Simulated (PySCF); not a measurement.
**SeCl: the SCF solver's settings**

Aim: find out which solver settings change the answer for SeCl.

Method: method and basis as typed in the scripts; program: PySCF 2.14.0.

4 further runs of the same task are left out: 4 that didn't finish.

### 1 The starting structure

SeCl: 2 atoms, charge 0, spin multiplicity 2.

Bond lengths: Se1–Cl2 2.085 Å.

### 2 The run that the others are compared with

input.py

```python
from pyscf import gto, scf, mcscf, mrpt

mol = gto.M(
    atom='Se 0 0 0; Cl 0 0 2.085',
    basis='sbkjc',
    ecp={'Se': 'sbkjc', 'Cl': 'sbkjc'},
    charge=0,
    spin=1,
    verbose=4,
)
mf = scf.ROHF(mol)
mf.kernel()
mc = mcscf.CASSCF(mf, 8, 7)
mc.kernel()
mc.analyze()
mrpt.NEVPT(mc).kernel()
mf.dip_moment()
print('orbital energies (hartree):', mf.mo_energy[..., max(0, mol.nelec[1]-3):mol.nelec[0]+3].round(4))
```

The run is started by

```sh
$ OMP_NUM_THREADS=1 python input.py
```

Its log is not repeated here.

Base result: E(SCF) = -23.776790 Eh, 9 cycles, E(CAS) − E(SCF) = -0.04348 Eh, NEVPT2 = -0.01836 Eh, μ = 1.72 D (of the SCF density).

The bond length is a typed value, not an optimised one.

### 3 Convergence threshold 1e-05 hartree

Variant 1 changes convergence threshold: default → 1e-05 hartree.

input.py, as its differences from that of step 2:

```diff
@@ -11,2 +11,3 @@
 mf = scf.ROHF(mol)
+mf.conv_tol = 1e-05
 mf.kernel()
```

The run is started by

```sh
$ OMP_NUM_THREADS=1 python input.py
```

Standard output:

```text
PySCF version 2.14.0

[INPUT] verbose = 4
[INPUT] num. atoms = 2
[INPUT] num. electrons = 13
[INPUT] charge = 0
[INPUT] spin (= nelec alpha-beta = 2S) = 1
[INPUT] symmetry False subgroup None
[INPUT] Mole.unit = angstrom
[INPUT] Symbol           X                Y                Z      unit          X                Y                Z       unit  Magmom
[INPUT]  1 Se     0.000000000000   0.000000000000   0.000000000000 AA    0.000000000000   0.000000000000   0.000000000000 Bohr   0.0
[INPUT]  2 Cl     0.000000000000   0.000000000000   2.085000000000 AA    0.000000000000   0.000000000000   3.940078969718 Bohr   0.0

nuclear repulsion = 10.6596848242878
number of shells = 8
number of NR pGTOs = 36
number of NR cGTOs = 16
basis = sbkjc
ecp = {'Se': 'sbkjc', 'Cl': 'sbkjc'}

******** <class 'pyscf.scf.rohf.ROHF'> ********
method = ROHF
initial guess = minao
damping factor = 0
level_shift factor = 0
DIIS = <class 'pyscf.scf.diis.CDIIS'>
diis_start_cycle = 1
diis_space = 8
diis_damp = 0
SCF conv_tol = 1e-05
SCF conv_tol_grad = None
SCF max_cycles = 50
direct_scf = True
direct_scf_tol = 1e-13
num. doubly occ = 6  num. singly occ = 1
Set gradient conv threshold to 0.00316228
init E= -22.8144019577276
  HOMO = -0.115036669373803  LUMO = 0.096249473208558  gap/eV = 5.74939
cycle= 1 E= -23.7095453240576  delta_E= -0.895  |g|= 0.308  |ddm|= 2.15
  HOMO = -0.245972355649459  LUMO = 0.0150151498587394  gap/eV = 7.10183
cycle= 2 E= -23.7625892532154  delta_E= -0.053  |g|= 0.173  |ddm|= 0.561
  HOMO = -0.243537052201736  LUMO = 0.0370955998765461  gap/eV = 7.63640
cycle= 3 E= -23.7748505921608  delta_E= -0.0123  |g|= 0.0272  |ddm|= 0.176
  HOMO = -0.223300835722499  LUMO = 0.049029053655226  gap/eV = 7.41047
cycle= 4 E= -23.7765485077377  delta_E= -0.0017  |g|= 0.0148  |ddm|= 0.0782
  HOMO = -0.228158509397634  LUMO = 0.0476301799109369  gap/eV = 7.50459
cycle= 5 E= -23.776769303557  delta_E= -0.000221  |g|= 0.00367  |ddm|= 0.0286
  HOMO = -0.228388913001527  LUMO = 0.0479246174273746  gap/eV = 7.51887
cycle= 6 E= -23.7767892166103  delta_E= -1.99e-05  |g|= 0.000749  |ddm|= 0.00953
  HOMO = -0.22828855033859  LUMO = 0.0479553277340821  gap/eV = 7.51698
cycle= 7 E= -23.7767901158431  delta_E= -8.99e-07  |g|= 8.37e-05  |ddm|= 0.00238
  HOMO = -0.22829490296702  LUMO = 0.0479520770816755  gap/eV = 7.51706
Extra cycle  E= -23.7767901233486  delta_E= -7.51e-09  |g|= 2.83e-05  |ddm|= 0.000172
converged SCF energy = -23.7767901233486

******** <class 'pyscf.mcscf.mc1step.CASSCF'> ********
CAS (4e+3e, 8o), ncore = 3, nvir = 5
max_cycle_macro = 50
max_cycle_micro = 4
conv_tol = 1e-07
conv_tol_grad = None
orbital rotation max_stepsize = 0.02
orbital rotation threshold for CI restart = 0.01
augmented hessian ah_max_cycle = 30
augmented hessian ah_conv_tol = 1e-12
augmented hessian ah_linear dependence = 1e-14
augmented hessian ah_level shift = 1e-08
augmented hessian ah_start_tol = 2.5
augmented hessian ah_start_cycle = 3
augmented hessian ah_grad_trust_region = 3
kf_trust_region = 3
kf_interval = 4
ci_response_space = 4
ci_grad_trust_region = 3
with_dep4 0
natorb = False
canonicalization = True
sorting_mo_energy = False
ao2mo_level = 2
internal_rotation = False
******** <class 'pyscf.fci.direct_spin1.FCISolver'> ********
max. cycles = 50
conv_tol = 1e-08
davidson only = False
linear dependence = 1e-12
level shift = 0.001
max iter space = 12
nroots = 1
pspace_size = 400
spin = None
CASCI E = -23.7826628338212  S^2 = 0.7500000
Set conv_tol_grad to 0.000316228
macro iter   1 ( 21 JK    4 micro), CASSCF E = -23.7828323911801  dE = -1.69557359e-04  S^2 = 0.7500000
               |grad[o]|=0.00392  |grad[c]|=0.00135  |ddm|=0.00195  |maxRot[o]|=0.296
macro iter   2 ( 21 JK    4 micro), CASSCF E = -23.7829293372374  dE = -9.69460573e-05  S^2 = 0.7500000
               |grad[o]|=0.00189  |grad[c]|=0.00232  |ddm|=0.00159  |maxRot[o]|=0.204
macro iter   3 (  7 JK    2 micro), CASSCF E = -23.7830403219090  dE = -1.10984672e-04  S^2 = 0.7500000
               |grad[o]|=0.00104  |grad[c]|=0.00385  |ddm|=0.00583  |maxRot[o]|=0.0541
macro iter   4 ( 21 JK    4 micro), CASSCF E = -23.7840072845970  dE = -9.66962688e-04  S^2 = 0.7500000
               |grad[o]|=0.0019  |grad[c]|=0.0362  |ddm|=0.0238  |maxRot[o]|=0.152
macro iter   5 ( 21 JK    4 micro), CASSCF E = -23.7871403950899  dE = -3.13311049e-03  S^2 = 0.7500000
               |grad[o]|=0.00521  |grad[c]|=0.0407  |ddm|=0.0278  |maxRot[o]|=0.202
macro iter   6 ( 21 JK    4 micro), CASSCF E = -23.7931657504682  dE = -6.02535538e-03  S^2 = 0.7500000
               |grad[o]|=0.00925  |grad[c]|=0.041  |ddm|=0.0199  |maxRot[o]|=0.283
macro iter   7 ( 21 JK    4 micro), CASSCF E = -23.7980971934189  dE = -4.93144295e-03  S^2 = 0.7500000
               |grad[o]|=0.0114  |grad[c]|=0.0496  |ddm|=0.0151  |maxRot[o]|=0.206
macro iter   8 ( 21 JK    4 micro), CASSCF E = -23.8030989773495  dE = -5.00178393e-03  S^2 = 0.7500000
               |grad[o]|=0.0109  |grad[c]|=0.0257  |ddm|=0.0189  |maxRot[o]|=0.208
macro iter   9 ( 21 JK    4 micro), CASSCF E = -23.8064724205309  dE = -3.37344318e-03  S^2 = 0.7500000
               |grad[o]|=0.00964  |grad[c]|=0.024  |ddm|=0.0198  |maxRot[o]|=0.188
macro iter  10 ( 21 JK    4 micro), CASSCF E = -23.8082827023436  dE = -1.81028181e-03  S^2 = 0.7500000
               |grad[o]|=0.00818  |grad[c]|=0.0114  |ddm|=0.0173  |maxRot[o]|=0.123
macro iter  11 ( 21 JK    4 micro), CASSCF E = -23.8094465883098  dE = -1.16388597e-03  S^2 = 0.7500000
               |grad[o]|=0.00674  |grad[c]|=0.00976  |ddm|=0.00974  |maxRot[o]|=0.104
macro iter  12 ( 21 JK    4 micro), CASSCF E = -23.8102785957691  dE = -8.32007459e-04  S^2 = 0.7500000
               |grad[o]|=0.00567  |grad[c]|=0.00842  |ddm|=0.00546  |maxRot[o]|=0.106
macro iter  13 ( 21 JK    4 micro), CASSCF E = -23.8110600884590  dE = -7.81492690e-04  S^2 = 0.7500000
               |grad[o]|=0.00486  |grad[c]|=0.00921  |ddm|=0.00333  |maxRot[o]|=0.151
macro iter  14 ( 21 JK    4 micro), CASSCF E = -23.8117175991386  dE = -6.57510680e-04  S^2 = 0.7500000
               |grad[o]|=0.00431  |grad[c]|=0.00888  |ddm|=0.00244  |maxRot[o]|=0.158
macro iter  15 ( 21 JK    4 micro), CASSCF E = -23.8121513600902  dE = -4.33760952e-04  S^2 = 0.7500000
               |grad[o]|=0.00382  |grad[c]|=0.00731  |ddm|=0.00134  |maxRot[o]|=0.117
macro iter  16 ( 21 JK    4 micro), CASSCF E = -23.8125718504350  dE = -4.20490345e-04  S^2 = 0.7500000
               |grad[o]|=0.00299  |grad[c]|=0.00648  |ddm|=0.000888  |maxRot[o]|= 0.13
macro iter  17 ( 21 JK    4 micro), CASSCF E = -23.8134623854269  dE = -8.90534992e-04  S^2 = 0.7500000
               |grad[o]|=0.00248  |grad[c]|=0.00928  |ddm|=0.00405  |maxRot[o]|=0.253
macro iter  18 ( 21 JK    4 micro), CASSCF E = -23.8144045539961  dE = -9.42168569e-04  S^2 = 0.7500000
               |grad[o]|=0.00303  |grad[c]|=0.0099  |ddm|=0.00175  |maxRot[o]|=0.287
macro iter  19 ( 21 JK    4 micro), CASSCF E = -23.8157391490998  dE = -1.33459510e-03  S^2 = 0.7500000
               |grad[o]|=0.00427  |grad[c]|=0.0124  |ddm|=0.00214  |maxRot[o]|=0.288
macro iter  20 ( 21 JK    4 micro), CASSCF E = -23.8176344318470  dE = -1.89528275e-03  S^2 = 0.7500000
               |grad[o]|=0.00538  |grad[c]|=0.00825  |ddm|=0.00327  |maxRot[o]|=0.309
macro iter  21 ( 21 JK    4 micro), CASSCF E = -23.8192039960151  dE = -1.56956417e-03  S^2 = 0.7500000
               |grad[o]|=0.00533  |grad[c]|=0.0103  |ddm|=0.0045  |maxRot[o]|= 0.28
macro iter  22 ( 21 JK    4 micro), CASSCF E = -23.8197364131884  dE = -5.32417173e-04  S^2 = 0.7500000
               |grad[o]|=0.00454  |grad[c]|=0.0151  |ddm|=0.00449  |maxRot[o]|= 0.14
macro iter  23 ( 17 JK    4 micro), CASSCF E = -23.8202254079484  dE = -4.88994760e-04  S^2 = 0.7500000
               |grad[o]|=0.0033  |grad[c]|=0.0126  |ddm|=0.00298  |maxRot[o]|=0.127
macro iter  24 ( 13 JK    3 micro), CASSCF E = -23.8202643721584  dE = -3.89642100e-05  S^2 = 0.7500000
               |grad[o]|=0.00136  |grad[c]|=0.000912  |ddm|=0.00127  |maxRot[o]|=0.0355
macro iter  25 (  8 JK    2 micro), CASSCF E = -23.8202667154288  dE = -2.34327038e-06  S^2 = 0.7500000
               |grad[o]|=0.000377  |grad[c]|=0.000263  |ddm|=0.000436  |maxRot[o]|=0.00721
macro iter  26 (  4 JK    1 micro), CASSCF E = -23.8202667710817  dE = -5.56528974e-08  S^2 = 0.7500000
               |grad[o]|=5.03e-05  |grad[c]|=0.000133  |ddm|=8.44e-05  |maxRot[o]|=0.00135
1-step CASSCF converged in  26 macro (490 JK  96 micro) steps
CASSCF canonicalization
Density matrix diagonal elements [1.99028218 1.97808967 1.95091653 1.01273249 0.04045211 0.00861603
 0.01053072 0.00838029]
CASSCF energy = -23.8202667710817
CASCI E = -23.8202667710817  E(CI) = -11.2119866592037  S^2 = 0.7500000
Natural occ [1.99075461e+00 1.98243025e+00 1.95076555e+00 1.00854915e+00
 4.85838765e-02 8.69527630e-03 8.45878824e-03 1.76250247e-03]
Natural orbital (expansion on meta-Lowdin AOs) in CAS space
               #1        #2        #3        #4        #5
0 Se 4s         -0.00043   0.00000  -0.13836   0.00000   0.12620
0 Se 5s         -0.00000   0.00000  -0.06497  -0.00000   0.02195
0 Se 4px         0.00276   0.33158   0.00000   0.92989  -0.00000
0 Se 4py        -0.11478   0.00797  -0.00000   0.02235   0.00003
0 Se 4pz         0.00022  -0.00000   0.63273  -0.00000   0.74909
0 Se 5px         0.00034   0.07731   0.00000   0.13947  -0.00000
0 Se 5py        -0.01422   0.00186  -0.00000   0.00335  -0.00000
0 Se 5pz         0.00007   0.00000   0.01118  -0.00000   0.01592
1 Cl 3s          0.00123   0.00000  -0.04130   0.00000  -0.16902
1 Cl 4s          0.00016   0.00000  -0.06094  -0.00000  -0.06531
1 Cl 3px        -0.02300   0.90545   0.00000  -0.32656   0.00000
1 Cl 3py         0.95725   0.02176   0.00004  -0.00785  -0.00005
1 Cl 3pz         0.00022   0.00000  -0.74546  -0.00000   0.62394
1 Cl 4px        -0.00635   0.25232   0.00000  -0.09290  -0.00000
1 Cl 4py         0.26404   0.00606   0.00000  -0.00223   0.00009
1 Cl 4pz         0.00010   0.00000  -0.12262  -0.00000   0.00902
               #6        #7        #8
0 Se 4s          0.00003   0.00000   0.02381
0 Se 5s         -0.00033  -0.00000  -0.25442
0 Se 4px        -0.00010  -0.02138  -0.00000
0 Se 4py         0.00432  -0.00051   0.00002
0 Se 4pz        -0.00002  -0.00000  -0.08051
0 Se 5px         0.00146   0.14483   0.00003
0 Se 5py        -0.06069   0.00348  -0.00012
0 Se 5pz        -0.00036   0.00000   0.10707
1 Cl 3s          0.00013   0.00000   0.07815
1 Cl 4s         -0.00052   0.00000  -0.17641
1 Cl 3px        -0.00637  -0.26968   0.00001
1 Cl 3py         0.26498  -0.00648  -0.00024
1 Cl 3pz         0.00019   0.00000   0.11423
1 Cl 4px         0.02312   0.95145  -0.00003
1 Cl 4py        -0.96203   0.02287   0.00095
1 Cl 4pz        -0.00086  -0.00000  -0.93085
<mo_coeff-mcscf|mo_coeff-hf>  1      1        0.98281273
<mo_coeff-mcscf|mo_coeff-hf>  2      2        0.99781783
<mo_coeff-mcscf|mo_coeff-hf>  3      4        0.57431555
<mo_coeff-mcscf|mo_coeff-hf>  3      6        0.81861358
<mo_coeff-mcscf|mo_coeff-hf>  4      4        0.81540493
<mo_coeff-mcscf|mo_coeff-hf>  4      6       -0.57204348
<mo_coeff-mcscf|mo_coeff-hf>  5      5        0.99997216
<mo_coeff-mcscf|mo_coeff-hf>  6      3       -0.97886810
<mo_coeff-mcscf|mo_coeff-hf>  7      7        0.99996274
<mo_coeff-mcscf|mo_coeff-hf>  8      8        0.71432109
<mo_coeff-mcscf|mo_coeff-hf>  8      12      -0.63538897
<mo_coeff-mcscf|mo_coeff-hf>  9      13       0.97183147
<mo_coeff-mcscf|mo_coeff-hf>  10     8       -0.53483477
<mo_coeff-mcscf|mo_coeff-hf>  10     12      -0.70883538
<mo_coeff-mcscf|mo_coeff-hf>  11     14      -0.95400837
<mo_coeff-mcscf|mo_coeff-hf>  12     8        0.44943987
<mo_coeff-mcscf|mo_coeff-hf>  12     10       0.88149233
<mo_coeff-mcscf|mo_coeff-hf>  13     9       -0.97186410
<mo_coeff-mcscf|mo_coeff-hf>  14     11       0.98839911
<mo_coeff-mcscf|mo_coeff-hf>  15     15       0.99492054
<mo_coeff-mcscf|mo_coeff-hf>  16     16       0.99975175
** Largest CI components **
  [alpha occ-orbitals] [beta occ-orbitals]            CI coefficient
  [0 1 2 3]            [0 1 2]                         0.978046496670
  [0 1 3 4]            [0 1 4]                         0.102986491274
 ** Mulliken pop on meta-lowdin orthogonal AOs  **
 ** Mulliken pop  **
pop of  0 Se 4s           1.95594
pop of  0 Se 5s           0.01637
pop of  0 Se 4px          1.09118
pop of  0 Se 4py          1.92986
pop of  0 Se 4pz          0.86578
pop of  0 Se 5px          0.03168
pop of  0 Se 5py          0.06955
pop of  0 Se 5pz          0.00359
pop of  1 Cl 3s           1.90131
pop of  1 Cl 4s           0.03631
pop of  1 Cl 3px          1.73449
pop of  1 Cl 3py          1.85140
pop of  1 Cl 3pz          1.18494
pop of  1 Cl 4px          0.14266
pop of  1 Cl 4py          0.14806
pop of  1 Cl 4pz          0.03686
 ** Mulliken atomic charges  **
charge of    0Se =      0.03604
charge of    1Cl =     -0.03604
Mulliken spin population analysis on meta-Lowdin AOs:
 ** Mulliken pop on meta-lowdin orthogonal AOs  **
 ** Mulliken pop  **
pop of  0 Se 4s          -0.00103
pop of  0 Se 5s          -0.00025
pop of  0 Se 4px          0.85722
pop of  0 Se 4py          0.00049
pop of  0 Se 4pz          0.03137
pop of  0 Se 5px          0.01863
pop of  0 Se 5py          0.00001
pop of  0 Se 5pz         -0.00000
pop of  1 Cl 3s           0.00055
pop of  1 Cl 4s           0.00014
pop of  1 Cl 3px          0.11821
pop of  1 Cl 3py          0.00066
pop of  1 Cl 3pz         -0.02754
pop of  1 Cl 4px          0.00332
pop of  1 Cl 4py         -0.00056
pop of  1 Cl 4pz         -0.00122
 ** Mulliken atomic charges  **
charge of    0Se =      5.09355
charge of    1Cl =      6.90645
spop of 0 Se 4s        -0.00103
spop of 0 Se 5s        -0.00025
spop of 0 Se 4px        0.85722
spop of 0 Se 4py        0.00049
spop of 0 Se 4pz        0.03137
spop of 0 Se 5px        0.01863
spop of 0 Se 5py        0.00001
spop of 0 Se 5pz       -0.00000
spop of 1 Cl 3s         0.00055
spop of 1 Cl 4s         0.00014
spop of 1 Cl 3px        0.11821
spop of 1 Cl 3py        0.00066
spop of 1 Cl 3pz       -0.02754
spop of 1 Cl 4px        0.00332
spop of 1 Cl 4py       -0.00056
spop of 1 Cl 4pz       -0.00122
Mulliken atomic spins:
spin of  0Se =      0.90645
spin of  1Cl =      0.09355

******** <class 'pyscf.mrpt.nevpt2.NEVPT'> ********
NEVPT2 (4e+3e, 8o), ncore = 3, nvir = 5
root = 0
Natural occ [1.99075461e+00 1.98243025e+00 1.95076555e+00 1.00854915e+00
 4.85838765e-02 8.69527630e-03 8.45878824e-03 1.76250247e-03]
Natural orbital (expansion on meta-Lowdin AOs) in CAS space
               #1        #2        #3        #4        #5
0 Se 4s         -0.00043   0.00000  -0.13836   0.00000   0.12620
0 Se 5s         -0.00000   0.00000  -0.06497  -0.00000   0.02195
0 Se 4px         0.00276   0.33158   0.00000   0.92989  -0.00000
0 Se 4py        -0.11478   0.00797  -0.00000   0.02235   0.00003
0 Se 4pz         0.00022  -0.00000   0.63273  -0.00000   0.74909
0 Se 5px         0.00034   0.07731   0.00000   0.13947  -0.00000
0 Se 5py        -0.01422   0.00186  -0.00000   0.00335  -0.00000
0 Se 5pz         0.00007   0.00000   0.01118  -0.00000   0.01592
1 Cl 3s          0.00123   0.00000  -0.04130   0.00000  -0.16902
1 Cl 4s          0.00016   0.00000  -0.06094  -0.00000  -0.06531
1 Cl 3px        -0.02300   0.90545   0.00000  -0.32656   0.00000
1 Cl 3py         0.95725   0.02176   0.00004  -0.00785  -0.00005
1 Cl 3pz         0.00022   0.00000  -0.74546  -0.00000   0.62394
1 Cl 4px        -0.00635   0.25232   0.00000  -0.09290  -0.00000
1 Cl 4py         0.26404   0.00606   0.00000  -0.00223   0.00009
1 Cl 4pz         0.00010   0.00000  -0.12262  -0.00000   0.00902
               #6        #7        #8
0 Se 4s          0.00003   0.00000   0.02381
0 Se 5s         -0.00033  -0.00000  -0.25442
0 Se 4px        -0.00010  -0.02138  -0.00000
0 Se 4py         0.00432  -0.00051   0.00002
0 Se 4pz        -0.00002  -0.00000  -0.08051
0 Se 5px         0.00146   0.14483   0.00003
0 Se 5py        -0.06069   0.00348  -0.00012
0 Se 5pz        -0.00036   0.00000   0.10707
1 Cl 3s          0.00013   0.00000   0.07815
1 Cl 4s         -0.00052   0.00000  -0.17641
1 Cl 3px        -0.00637  -0.26968   0.00001
1 Cl 3py         0.26498  -0.00648  -0.00024
1 Cl 3pz         0.00019   0.00000   0.11423
1 Cl 4px         0.02312   0.95145  -0.00003
1 Cl 4py        -0.96203   0.02287   0.00095
1 Cl 4pz        -0.00086  -0.00000  -0.93085
<CAS-nat-orb|mo-hf>  4      4        0.81862184
<CAS-nat-orb|mo-hf>  4      6       -0.57432690
<CAS-nat-orb|mo-hf>  5      5        0.99783790
<CAS-nat-orb|mo-hf>  6      3       -0.98277104
<CAS-nat-orb|mo-hf>  7      7        0.99778470
<CAS-nat-orb|mo-hf>  8      8        0.87291422
<CAS-nat-orb|mo-hf>  9      14      -0.98840645
<CAS-nat-orb|mo-hf>  10     13       0.97183753
<CAS-nat-orb|mo-hf>  11     12      -0.94369697
Sr    (-1)',   E = -0.00112289649575
Si    (+1)',   E = -0.00297919217838
Sijrs (0)  ,   E = -0.00246344013847
Sijr  (+1) ,   E = -0.00127557525856
Srsi  (-1) ,   E = -0.00191856384929
Srs   (-2) ,   E = -0.00040138159983
Sij   (+2) ,   E = -0.00271776718236
Sir   (0)' ,   E = -0.00547837776737
Nevpt2 Energy = -0.018357194470003
Dipole moment(X, Y, Z, Debye): -0.00000,  0.00000, -1.72429
orbital energies (hartree): [-0.5224 -0.5097 -0.3686 -0.2283  0.048   0.3045  0.3095]
```

Run time: 6.1 s. Hardware: 1 thread of Arm Neoverse V1, shared host.

Result: E(SCF) = -23.776790 Eh (no change), 7 cycles, E(CAS) − E(SCF) = -0.04348 Eh, NEVPT2 = -0.01836 Eh, μ = 1.72 D (of the SCF density).

Natural occupations of the active orbitals: 1.99, 1.98, 1.95, 1.01, 0.05, 0.01, 0.01, 0.00. All lie within 0.1 of a whole number.

[end of part 1 of 4]
